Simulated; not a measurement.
# Al3Ni2Pt: one candidate of a structure search

The task: take a trial cell of Al3Ni2Pt to zero force and stress.

Computed with an electronic-structure code (DFT PBE, scalar-relativistic, plane waves, PAW, unless a step's input says otherwise).

1 further run of the same task is left out (it didn't finish).

## Step 1: The structure to begin with

The structure is trigonal, space group P-3m1 (No. 164). Conventional cell: a = 4.278 Å, b = 4.278 Å, c = 5.240 Å, α = 90.00°, β = 90.00°, γ = 120.00°. Al (site symmetry 3m) is surrounded by 5 Ni at 2.62 Å and 3 Pt at 2.62 Å. Al (site symmetry -3m) is surrounded by 6 Ni at 2.62 Å and 2 Pt at 2.62 Å. Around Ni (site symmetry 3m) lie 8 Al at 2.62 Å. Around Pt (site symmetry -3m) lie 8 Al at 2.62 Å.

Structure file:

```
Al Ni Pt
1.0
     4.27828    0.00000    0.00000
    -2.13914    3.70510    0.00000
     0.00000    0.00000    5.23980
Al Ni Pt
3 2 1
Direct
  0.33333 0.66667 0.66667
  0.00000 0.00000 0.00000
  0.66667 0.33333 0.33333
  0.66667 0.33333 0.83333
  0.33333 0.66667 0.16667
  0.00000 0.00000 0.50000
```

The start is an ordering of an alloy on its end members' structure types: elements ordered on the sites of the AlNi type, Ni/Pt on Ni (P-3m1, No. 164).

## Step 2: A first look at the guess

File input.yaml:

```yaml
crystal:
  lattice:
    - [4.27827726, 0.0, 0.0]
    - [-2.13913863, 3.70509679, 0.0]
    - [0.0, 0.0, 5.23979813]
  atoms:
    - { symbol: Al, position: [0.33333333, 0.66666667, 0.66666667] }
    - { symbol: Al, position: [0.0, 0.0, 0.0] }
    - { symbol: Al, position: [0.66666667, 0.33333333, 0.33333333] }
    - { symbol: Ni, position: [0.66666667, 0.33333333, 0.83333333], spin: 2.0 }
    - { symbol: Ni, position: [0.33333333, 0.66666667, 0.16666667], spin: 2.0 }
    - { symbol: Pt, position: [0.0, 0.0, 0.5] }
basis:
  ecutwfc: 420
kpoints:
  mp_grid: { grid: [6, 6, 4] }
hamiltonian:
  xc: pbe
scf:
  occupations: { method: gaussian, width: 0.1 }
  lower_state_search: "off"
output:
  forces: true
  stress: true
  eigenvalues: true
  populations: true
magnetization:
  spin_polarized: true
```

Run with:

```console
> dft run input.yaml --threads 1 --pin off --max-ram 2560MiB --backend cpu --events-out ev --progress --plain --runs-dir out
```

The log of the run (excerpt; [...] marks lines left out):

```text
[...]
SCF converged after 17 iterations
Magnetization: 0.0000 μB (31.5000 up, 31.5000 down)
Absolute magnetization: 0.0000 μB (∫|ρ↑−ρ↓|, with the PAW one-centre terms)
Spin contamination: 0.0000 ħ² per cell (⟨S²⟩ above its minimum at these occupations)
Per-site moments (μB) at R_I (Å): [(1.756114040768931e-8, 1.080708359775119), (-2.642327748409314e-8, 1.0807083643125), (1.7561140609623683e-8, 1.080708359775119), (1.7578339678306977e-7, 1.080708359775119), (1.7578339697587697e-7, 1.080708359775119), (1.3675978405400097e-8, 1.0807083643125)]
Free energy (F): -25819.281059 eV
[...]
E sigma→0 (E₀):  -25819.274881 eV
Entropy (-TS):   -0.012356 eV (-2.059 meV/atom)
Fermi energy:    13.868326 eV
[...]
--- Forces (eV/Å), atoms counted from 1 ---
  atom   1  Al     0.00000000     0.00000000     0.56218706
  atom   2  Al    -0.00000000     0.00000000     0.00000000
  atom   3  Al    -0.00000000    -0.00000000    -0.56218706
  atom   4  Ni     0.00000000     0.00000000     0.23181290
  atom   5  Ni     0.00000000    -0.00000000    -0.23181290
  atom   6  Pt     0.00000000    -0.00000000     0.00000000
[...]
--- Stress (GPa, compression-positive) ---
       -7.955434       0.000000      -0.000000
       -0.000000      -7.955434       0.000000
       -0.000000       0.000000      -7.911271
  P = ⅓ Tr σ = -7.9407 GPa (-79.407 kbar)
--- Band table (eV; the first three rows and the last of 48) ---
[...]
--- Löwdin populations: 6 sites ---
  site symbol       q [e]    m [muB]
     0     Al      3.2511     0.0000
     1     Al      3.2632     0.0000
     2     Al      3.2511     0.0000
     3     Ni     17.5021     0.0000
     4     Ni     17.5021     0.0000
     5     Pt     17.7312     0.0000
  spilling = 0.007921 (of n_electrons = 63.000000)
```

It took 16 s on 1 thread of Intel Xeon at 2.70GHz, shared host; peak memory 0.46 GiB.

Per atom:

```
atom  Löwdin electrons
 Al1              3.25
 Al2              3.26
 Al3              3.25
 Ni4             17.50
 Ni5             17.50
 Pt6             17.73
```

The Löwdin counts miss 0.50 of the 63 electrons, which the atomic orbitals do not span, so they are no charges.

Read-out: pressure -7.9 GPa, largest force 0.56 eV/Å, gap on this mesh none (metal). A cheap, loose relaxation comes first.

## Step 3: Rough relaxation on the coarse mesh

Changes to input.yaml since step 2:

```diff
@@ -28 +28,6 @@
   spin_polarized: true
+relax:
+  adjacent_minimum: "off"
+  f_tol: 0.04
+  max_steps: 70
+  cell: { stress_tol: 0.4 }
```

Run with:

```console
> dft run input.yaml --threads 1 --pin off --max-ram 2560MiB --backend cpu --events-out ev --progress --plain --runs-dir out
```

The log of the run:

```text
Warning: RAYON_NUM_THREADS=1 ignored (pool sized by the plan → 1); use --threads N
Engine: dft, x86_64-unknown-linux-gnu
Pseudopotentials: kind: paw
Pseudopotential: Al, paw, valence charge 3, recommended cutoff 420 eV (normal), Al.paw
Pseudopotential: Ni, paw, valence charge 18, recommended cutoff 420 eV (normal), Ni.paw
Pseudopotential: Pt, paw, valence charge 18, recommended cutoff 420 eV (normal), Pt.paw
Functional definition: PBE
  parameter kappa = 0.804
  parameter beta = 0.06672455060314922
  exchange = pbe_x(kappa = kappa, mu = beta*pi^2/3)
  correlation = pbe_c(beta = beta)
Crystal: 6 atoms, lattice volume = 83.058 Å³
Basis set: ecut = 420 eV, 1607 PW (Γ), exchange–correlation on 60×60×72 points (8 copies of the dense FFT grid, shifted against one another)
Bands: 41, of which v1, the nominal top of the filled ones, is band 32 counted from 1 (31 counted from 0)
Symmetry: 12 space group operations
Space group: P-3m1 (ITA 164), of the structure as read, at distance tolerance 4.4e-5 Å
Magnetic group: BNS 164.85 (UNI 1315), of the structure as read, at distance tolerance 4.4e-5 Å
k-points: 24 of 144
Non-local potential: Al, projectors of the file, l = 0: 2, l = 1: 2, l = 2: 1
Non-local potential: Ni, projectors of the file, l = 0: 3, l = 1: 2, l = 2: 3, l = 3: 1
Non-local potential: Pt, projectors of the file, l = 0: 3, l = 1: 2, l = 2: 2, l = 3: 1
PAW form: soft (Blöchl's): semilocal exchange-correlation on the pseudo side does not see the compensation charge
PAW one-centre angular grid: Al, 110 points (default); XC on 64 Gauss nodes
PAW one-centre angular grid: Ni, 590 points (default); XC on 64 Gauss nodes
PAW one-centre angular grid: Pt, 590 points (default); XC on 64 Gauss nodes
Initial density: superposition of atomic densities (chi_scale 0.1, normalization cell, long waves kept (reshape's long-wave potential 0.03 eV rms))
Starting moments: Σ|m| = 4 μB on 2 of 6 sites
Initial wavefunctions: pseudopotential atomic-orbital guess
Functional: x = pbe(κ = 0.804, μ = 0.2195149727645171), c = pbe(β = 0.06672455060314922)
SCF iter   1: F=—  HF=-25832.923034 eV  |F-HF|=—  |Δ(HF+E_count)|=         —  Δρ=2.82e-1 (↑8.99e-2 ↓2.82e-1)  dr2=1.21e2  dr2_m=1.32e1  M=0.442 μB ∫|m|=0.478 μB  β_m=0.30  ethr=3.10e-3  ⟨swp⟩=7.8  Hψ=8150  notcnv=0
preconditioner: auto → Kerker (q_TF=auto, 2.605 Å⁻¹)  [metal: Δε(μ)=0.004 eV  Ē_g=9.023 eV  σ=0.100 eV  W_gap=0.02  n_scr=22 (ndim 8)  ℏωp=25.4 eV  f_vac=0.000  D(μ)=3.37/eV (n_scr^D=22)]
spin=Collinear: Kerker preconditioning applied to the charge; magnetization (m = ρ↑ − ρ↓) channel mixes plain (no charge-response kernel on spin).
SCF iter   2: F=—  HF=-25820.080802 eV  |F-HF|=—  |Δ(HF+E_count)|=    1.28e1  Δρ=1.31e-1 (↑1.31e-1 ↓6.75e-2)  dr2=5.04e0  dr2_m=6.84e0  M=0.997 μB ∫|m|=1.512 μB  β_m=0.30  ethr=3.10e-3  ⟨swp⟩=4.0  Hψ=5155  notcnv=0  defer=136
SCF iter   3: F=—  HF=-25818.984597 eV  |F-HF|=—  |Δ(HF+E_count)|=    1.10e0  Δρ=1.35e-1 (↑8.69e-2 ↓1.35e-1)  dr2=5.46e0  dr2_m=9.16e0  M=0.610 μB ∫|m|=1.150 μB  β_m=0.30  ethr=3.10e-3  ⟨swp⟩=2.1  Hψ=4037  notcnv=0  defer=140
SCF iter   4: F=—  HF=-25818.363194 eV  |F-HF|=—  |Δ(HF+E_count)|=   6.21e-1  Δρ=1.05e-1 (↑1.05e-1 ↓9.17e-2)  dr2=8.49e-1  dr2_m=7.22e0  M=0.953 μB ∫|m|=1.498 μB  β_m=0.30  ethr=3.10e-3  ⟨swp⟩=2.2  Hψ=2622  notcnv=0  defer=140
SCF iter   5: F=—  HF=-25818.647773 eV  |F-HF|=—  |Δ(HF+E_count)|=   2.85e-1  Δρ=7.73e-2 (↑7.08e-2 ↓7.73e-2)  dr2=1.60e-1  dr2_m=4.15e0  M=0.833 μB ∫|m|=1.340 μB  β_m=0.30  ethr=1.35e-3  ⟨swp⟩=3.1  Hψ=4001  notcnv=0  defer=139
SCF iter   6: F=—  HF=-25818.828647 eV  |F-HF|=—  |Δ(HF+E_count)|=   1.81e-1  Δρ=6.41e-2 (↑6.41e-2 ↓4.59e-2)  dr2=2.48e-1  dr2_m=2.30e0  M=0.818 μB ∫|m|=1.249 μB  β_m=0.30  ethr=2.55e-4  ⟨swp⟩=2.1  Hψ=3536  notcnv=0  defer=135
Mixer restart at iter 6: flushing history
spin-set hold released at iteration 6 (the charge has settled, or the pull on large starting moments outlasts its swing): the magnetisation degrees of freedom join the quasi-Newton model from the next iteration; the mixer history was flushed
SCF iter   7: F=—  HF=-25818.966636 eV  |F-HF|=—  |Δ(HF+E_count)|=   1.38e-1  Δρ=5.51e-2 (↑4.38e-2 ↓5.51e-2)  dr2=7.85e-2  dr2_m=1.86e0  M=0.558 μB ∫|m|=0.969 μB  β_m=0.65  ethr=2.55e-4  ⟨swp⟩=2.0  Hψ=2499  notcnv=0  defer=135
SCF iter   8: F=—  HF=-25819.310920 eV  |F-HF|=—  |Δ(HF+E_count)|=   3.44e-1  Δρ=4.81e-2 (↑4.81e-2 ↓4.31e-3)  dr2=1.41e0  dr2_m=4.19e-1  M=0.432 μB ∫|m|=0.732 μB  β_m=0.80  ethr=1.25e-4  ⟨swp⟩=2.5  Hψ=4032  notcnv=0  defer=135
SCF iter   9: F=—  HF=-25819.309024 eV  |F-HF|=—  |Δ(HF+E_count)|=   1.90e-3  Δρ=1.35e-2 (↑1.35e-2 ↓8.93e-3)  dr2=2.96e-1  dr2_m=6.26e-3  M=-0.034 μB ∫|m|=0.043 μB  β_m=0.72  ethr=1.25e-4  ⟨swp⟩=2.4  Hψ=4095  notcnv=0  defer=135
SCF iter  10: F=—  HF=-25819.280938 eV  |F-HF|=—  |Δ(HF+E_count)|=   2.81e-2  Δρ=3.33e-3 (↑7.02e-4 ↓3.33e-3)  dr2=9.73e-3  dr2_m=1.74e-3  M=0.021 μB ∫|m|=0.061 μB  β_m=0.83  ethr=1.25e-4  ⟨swp⟩=2.0  Hψ=2793  notcnv=0  defer=133
SCF iter  11: F=—  HF=-25819.281029 eV  |F-HF|=—  |Δ(HF+E_count)|=   9.08e-5  Δρ=7.62e-4 (↑7.62e-4 ↓2.42e-4)  dr2=5.50e-4  dr2_m=6.66e-5  M=0.006 μB ∫|m|=0.013 μB  β_m=0.91  ethr=1.54e-5  ⟨swp⟩=1.6  Hψ=2107  notcnv=0  defer=133
SCF iter  12: F=—  HF=-25819.281054 eV  |F-HF|=—  |Δ(HF+E_count)|=   2.49e-5  Δρ=3.68e-4 (↑1.73e-4 ↓3.68e-4)  dr2=1.75e-4  dr2_m=8.74e-6  M=-0.002 μB ∫|m|=0.002 μB  β_m=0.88  ethr=8.73e-7  ⟨swp⟩=1.5  Hψ=1956  notcnv=0  defer=133
SCF iter  13: F=—  HF=-25819.281037 eV  |F-HF|=—  |Δ(HF+E_count)|=   1.68e-5  Δρ=6.20e-5 (↑5.77e-5 ↓6.20e-5)  dr2=4.17e-7  dr2_m=2.64e-6  M=-0.001 μB ∫|m|=0.001 μB  β_m=0.90  ethr=2.78e-7  ⟨swp⟩=2.0  Hψ=2045  notcnv=0  defer=133
SCF iter  14: F=—  HF=-25819.281059 eV  |F-HF|=—  |Δ(HF+E_count)|=   2.19e-5  Δρ=1.53e-5 (↑1.53e-5 ↓1.26e-5)  dr2=7.85e-8  dr2_m=1.36e-7  M=-0.000 μB ∫|m|=0.000 μB  β_m=0.94  ethr=1.59e-10  ⟨swp⟩=10.8  Hψ=9816  notcnv=0
iter 15 did not close the SCF: its close was put off for a magnetic moment that had not settled (scf_convergence_deferred on its scf_iter line)
SCF iter  15: F=-25819.281059 eV  HF=-25819.281059 eV  |F-HF|=3.75e-9  |Δ(HF+E_count)|=   4.13e-8  Δρ=3.70e-6 (↑3.61e-6 ↓3.70e-6)  dr2=6.77e-9  dr2_m=9.34e-9  M=0.000 μB ∫|m|=0.000 μB  β_m=0.97  ethr=1.25e-10  ⟨swp⟩=3.1  Hψ=5199  notcnv=0
iter 16 did not close the SCF: its close was put off for a magnetic moment that had not settled (scf_convergence_deferred on its scf_iter line)
SCF iter  16: F=-25819.281059 eV  HF=-25819.281059 eV  |F-HF|=1.07e-9  |Δ(HF+E_count)|=  9.06e-10  Δρ=9.35e-7 (↑2.36e-7 ↓9.35e-7)  dr2=1.15e-9  dr2_m=1.38e-10  M=0.000 μB ∫|m|=0.000 μB  β_m=0.99  ethr=1.08e-11  ⟨swp⟩=1.8  Hψ=5021  notcnv=0
SCF iter  17: F=-25819.281059 eV  HF=-25819.281059 eV  |F-HF|=2.91e-11  |Δ(HF+E_count)|=  1.38e-10  Δρ=1.03e-7 (↑9.27e-8 ↓1.03e-7)  dr2=3.08e-11  dr2_m=4.68e-13  M=0.000 μB ∫|m|=0.000 μB  ethr=1.82e-12  ⟨swp⟩=1.0  Hψ=4205  notcnv=0
WARN: the starting moments were not kept: the SCF closed with an absolute magnetisation of 9.9e-7 μB, where they sum to 4 μB in size (2 sites). That is at most 0.1 of that sum. Measured as dr2_m measures the in/out step, that magnetisation stands 6.5e-14 eV from none, at or under the dr2_threshold of 1.0e-7 eV: it is no larger than a step whose dr2_m would equal this threshold. The system may hold no moment; this SCF shows only that its start led to no more than that. To try another start: raise the starting moments (crystal.atoms[].spin, magnetization.per_species, magnetization.initial_magnetization, or on a non-collinear deck that types none of these the spinor_matrix: blocks that start its atoms; where the total moment is fixed, keep their sum and leave initial_magnetization as it is; typed ones take the place of any that the run laid by itself, positive ones on a crystal's lanthanoids without a Hubbard term where scf.initial_density.shell_occupations: [] is typed) or, if the notice of its spin-set hold's release reads "site moments contracting" or "site moments show no strong build", lengthen the hold (scf.mixing.spin_hold: { on: { confirm: 4 } }). Each may lead to a state that holds a moment. A second SCF, from the converged charge density, with the starting moments and any scf.initial_density.shell_occupations laid on it anew, would have followed, and was not run: the deck does not ask for one (magnetization.retry_lost_moments is false, the default). To let it run, set magnetization.retry_lost_moments: true and run the deck again, where that key's refused combinations let it; where memory then withholds it, that run's warning says so.
SCF 1 converged in 17 iterations: F = -25819.281059 eV  dr2 = 3.08e-11
relax step   1: F+E_penalty+E_count = -25819.28105895 eV  Δ(F+E_penalty+E_count) = +0.000e0 eV  max|allowed force component| = 5.622e-1 eV/Å  Δτ_max = 0.0000 Å  P = -7.941 GPa  Ω = 83.058 Å³  (17 SCF iters, dr2 threshold 1.00e-7 eV, accepted)
[... 23 lines left out ...]
relax step   2: F+E_penalty+E_count = -25819.44630174 eV  Δ(F+E_penalty+E_count) = -1.652e-1 eV  max|allowed force component| = 3.685e-1 eV/Å  Δτ_max = 0.0471 Å  P = +0.123 GPa  Ω = 78.459 Å³  energy of the carried Pulay correction = +1.734e-3 eV  (11 SCF iters, dr2 threshold 6.00e-7 eV, accepted)
[... 15 lines left out ...]
relax step   3: F+E_penalty+E_count = -25819.46562578 eV  Δ(F+E_penalty+E_count) = -1.932e-2 eV  max|allowed force component| = 7.045e-2 eV/Å  Δτ_max = 0.0414 Å  P = +0.557 GPa  Ω = 78.171 Å³  energy of the carried Pulay correction = +1.846e-3 eV  (8 SCF iters, dr2 threshold 6.00e-7 eV, accepted)
[... 14 lines left out ...]
relax step   4: F+E_penalty+E_count = -25819.46706341 eV  Δ(F+E_penalty+E_count) = -1.438e-3 eV  max|allowed force component| = 1.279e-2 eV/Å  Δτ_max = 0.0110 Å  P = -0.014 GPa  Ω = 78.419 Å³  energy of the carried Pulay correction = +1.750e-3 eV  (7 SCF iters, dr2 threshold 6.00e-7 eV, accepted)
[... 12 lines left out ...]
relax step   5: F+E_penalty+E_count = -25819.46539750 eV  Δ(F+E_penalty+E_count) = +1.666e-3 eV  max|allowed force component| = 1.286e-2 eV/Å  Δτ_max = 0.0000 Å  P = -0.016 GPa  Ω = 78.419 Å³  stress off target by 3.76e-2 GPa  SCF on the basis re-selected at this cell (its energy is not comparable with the rows above)  (6 SCF iters)
basis re-selected at this cell: Δ(F+E_penalty+E_count) = +1.666e-3 eV, ΔP = -0.002 GPa vs the last step (what re-selecting the basis moved, of the pressure what is left beyond the Pulay correction that the steps carried, after the strain that the cell walked since its last selection, with what the two solves' SCF thresholds leave and, on support functions, any second-order correction that the steps lacked; it is no measure of the basis error at this ecutwfc). This SCF's stress stands 3.76e-2 GPa from its target on what of the cell is left free (relax.cell.stress_tol is 4.00e-1 GPa) and its largest allowed force component is 1.29e-2 eV/Å (relax.f_tol is 4.00e-2 eV/Å): within both
SCF converged after 6 iterations
Magnetization: 0.0000 μB (31.5000 up, 31.5000 down)
Absolute magnetization: 0.0000 μB (∫|ρ↑−ρ↓|, with the PAW one-centre terms)
Spin contamination: 0.0000 ħ² per cell (⟨S²⟩ above its minimum at these occupations)
Per-site moments (μB) at R_I (Å): [(-2.0743009917188174e-9, 1.0247365567749946), (-4.134774163024783e-9, 1.0575259767640968), (-2.0743008712945374e-9, 1.0247365567749944), (6.172764105519765e-8, 1.0247365567749944), (6.172764072405157e-8, 1.0247365567749946), (-1.632565366421352e-8, 1.066759279793794)]
Free energy (F): -25819.465398 eV
Harris-Foulkes:  -25819.465398 eV  (|F-HF|=3.15e-9)
Internal energy: -25819.455886 eV  (E = F + TS)
E sigma→0 (E₀):  -25819.460642 eV
Entropy (-TS):   -0.009511 eV (-1.585 meV/atom)
Fermi energy:    14.878043 eV
--- Per-component energies (eV) ---
  E_band       = -894.910929
  E_kinetic    = 1285.669349
  E_local      = -11148.914035  (includes V_loc(G=0)·N_el)
  E_nonlocal   = 1506.961883
  E_hartree    = 4722.334148
  E_xc         = -555.271985
  E_vxc        = -614.696015  (∫ρ·V_xc dr)
  E_paw        = -14125.203325  (= ΣΔE_a)
  E_vpaw       = -1368.595792  (= ΣTr[D̂ρ^β])
  E_aug_tail   = 0.001307  (compensation charges beyond the density's cutoff)
  E_ewald      = -7505.033228
  E_smearing   = -0.009511  (= −TS)
  E_closure    = 0.000000  (closes the sum)
  Σ components = -25819.465398   (vs F -25819.465398, Δ=0.00e0)
--- Forces (eV/Å), atoms counted from 1 ---
  atom   1  Al    -0.00000000    -0.00000000     0.00151114
  atom   2  Al     0.00000000     0.00000000     0.00000000
  atom   3  Al     0.00000000     0.00000000    -0.00151114
  atom   4  Ni     0.00000000    -0.00000000    -0.01286018
  atom   5  Ni     0.00000000     0.00000000     0.01286018
  atom   6  Pt    -0.00000000     0.00000000     0.00000000
  max |Σ_I F_I| component: 4.21e-30 eV/Å
--- Stress (GPa, compression-positive) ---
       -0.037608       0.000000      -0.000000
        0.000000      -0.037608       0.000000
       -0.000000       0.000000       0.028098
  P = ⅓ Tr σ = -0.0157 GPa (-0.157 kbar)
--- Band table (eV; the first three rows and the last of 48) ---
  k-point 0 ↑: bands = ["-88.2453", "-88.2440", "-84.2317", "-48.6720", "-48.6720", "-48.6654", "-48.6654", "-48.6532", "-48.6464", "-38.4941", "-38.4707", "-38.4707", "3.6348", "7.9462", "8.9647", "9.5564", "9.5564", "10.3508", "10.3508", "11.4876", "11.4876", "11.9265", "12.7256", "12.7256", "13.0977", "13.2330", "13.2330", "13.3239", "13.3239", "13.3615", "16.7393", "16.7393", "17.3224", "17.3224", "17.8096", "18.9022", "19.6266", "19.6266", "19.7548", "21.7950", "21.8817"]
[... 3 lines left out ...]
--- Relaxed structure (4 steps of the walk, 4 accepted, 1 SCFs on fresh bases) ---
  F+E_penalty+E_count = -25819.46539750 eV   max|allowed force component| = 1.286e-2 eV/Å   (the final SCF, on the basis selected at the relaxed cell)
  cell:  # Å, volume = 78.4191 Å³
    - [4.184169446469573, -1.1582748689036973e-32, -1.1052569829748425e-17]
    - [-2.0920847232347866, 3.6235970343813233, 5.526284914874211e-18]
    - [-1.3536578210936765e-17, 3.854867404780167e-33, 5.172166205060819]
  atoms:
    - { symbol: Al, position: [0.33333333333333326, 0.6666666666666665, 0.6856556090159163] }
    - { symbol: Al, position: [6.17087095614205e-34, 2.0629783507338286e-34, -8.276671318904455e-20] }
    - { symbol: Al, position: [0.6666666666666666, 0.33333333333333326, 0.31434439098408373] }
    - { symbol: Ni, position: [0.6666666666666666, 0.33333333333333326, 0.8340408322594398] }
    - { symbol: Ni, position: [0.33333333333333326, 0.6666666666666665, 0.1659591677405602] }
    - { symbol: Pt, position: [-3.851859888774472e-34, 2.030490502690777e-34, 0.5] }
--- Löwdin populations: 6 sites ---
  site symbol       q [e]    m [muB]
     0     Al      3.2478    -0.0000
     1     Al      3.2466    -0.0000
     2     Al      3.2478    -0.0000
     3     Ni     17.5089     0.0000
     4     Ni     17.5089     0.0000
     5     Pt     17.7303    -0.0000
  spilling = 0.008091 (of n_electrons = 63.000000)
```

Run time: 59 s. Hardware: 1 thread of Intel Xeon at 2.70GHz, shared host; peak memory 0.49 GiB.

The steps of the relaxation:

```csv
step,energy from step 1 (eV/cell),largest force component (eV/Å),pressure (GPa),volume (Å³)
1,0.0000,0.5622,-7.94,83.06
2,-0.1652,0.3685,0.12,78.46
3,-0.1846,0.0705,0.56,78.17
4,-0.1860,0.0128,-0.01,78.42
5,-0.1843,0.0129,-0.02,78.42
```

Step 1 is the start. Step 5 repeats the geometry before it on a plane-wave basis chosen anew for that cell, so its energy need not be comparable with the rows above.

|  | before | after | change |
| --- | --- | --- | --- |
| a (Å) | 4.278 | 4.184 | -2.2 % |
| b (Å) | 4.278 | 4.184 | -2.2 % |
| c (Å) | 5.240 | 5.172 | -1.3 % |
| volume (Å³/atom) | 13.84 | 13.07 | -5.6 % |
| shortest distance (Å) | 2.620 | 2.484 | -5.2 % |
| space group (0.01 Å) | P-3m1 | P-3m1 | same |

The run keeps the 12 symmetry operations of the start, so it could not have lowered the symmetry.

Site by site:

| atom | Löwdin electrons |
| --- | --- |
| Al1 | 3.25 |
| Al2 | 3.25 |
| Al3 | 3.25 |
| Ni4 | 17.51 |
| Ni5 | 17.51 |
| Pt6 | 17.73 |

The Löwdin counts miss 0.51 of the 63 electrons, which the atomic orbitals do not span, so they are no charges.

(Continued in part 2 of 2.)
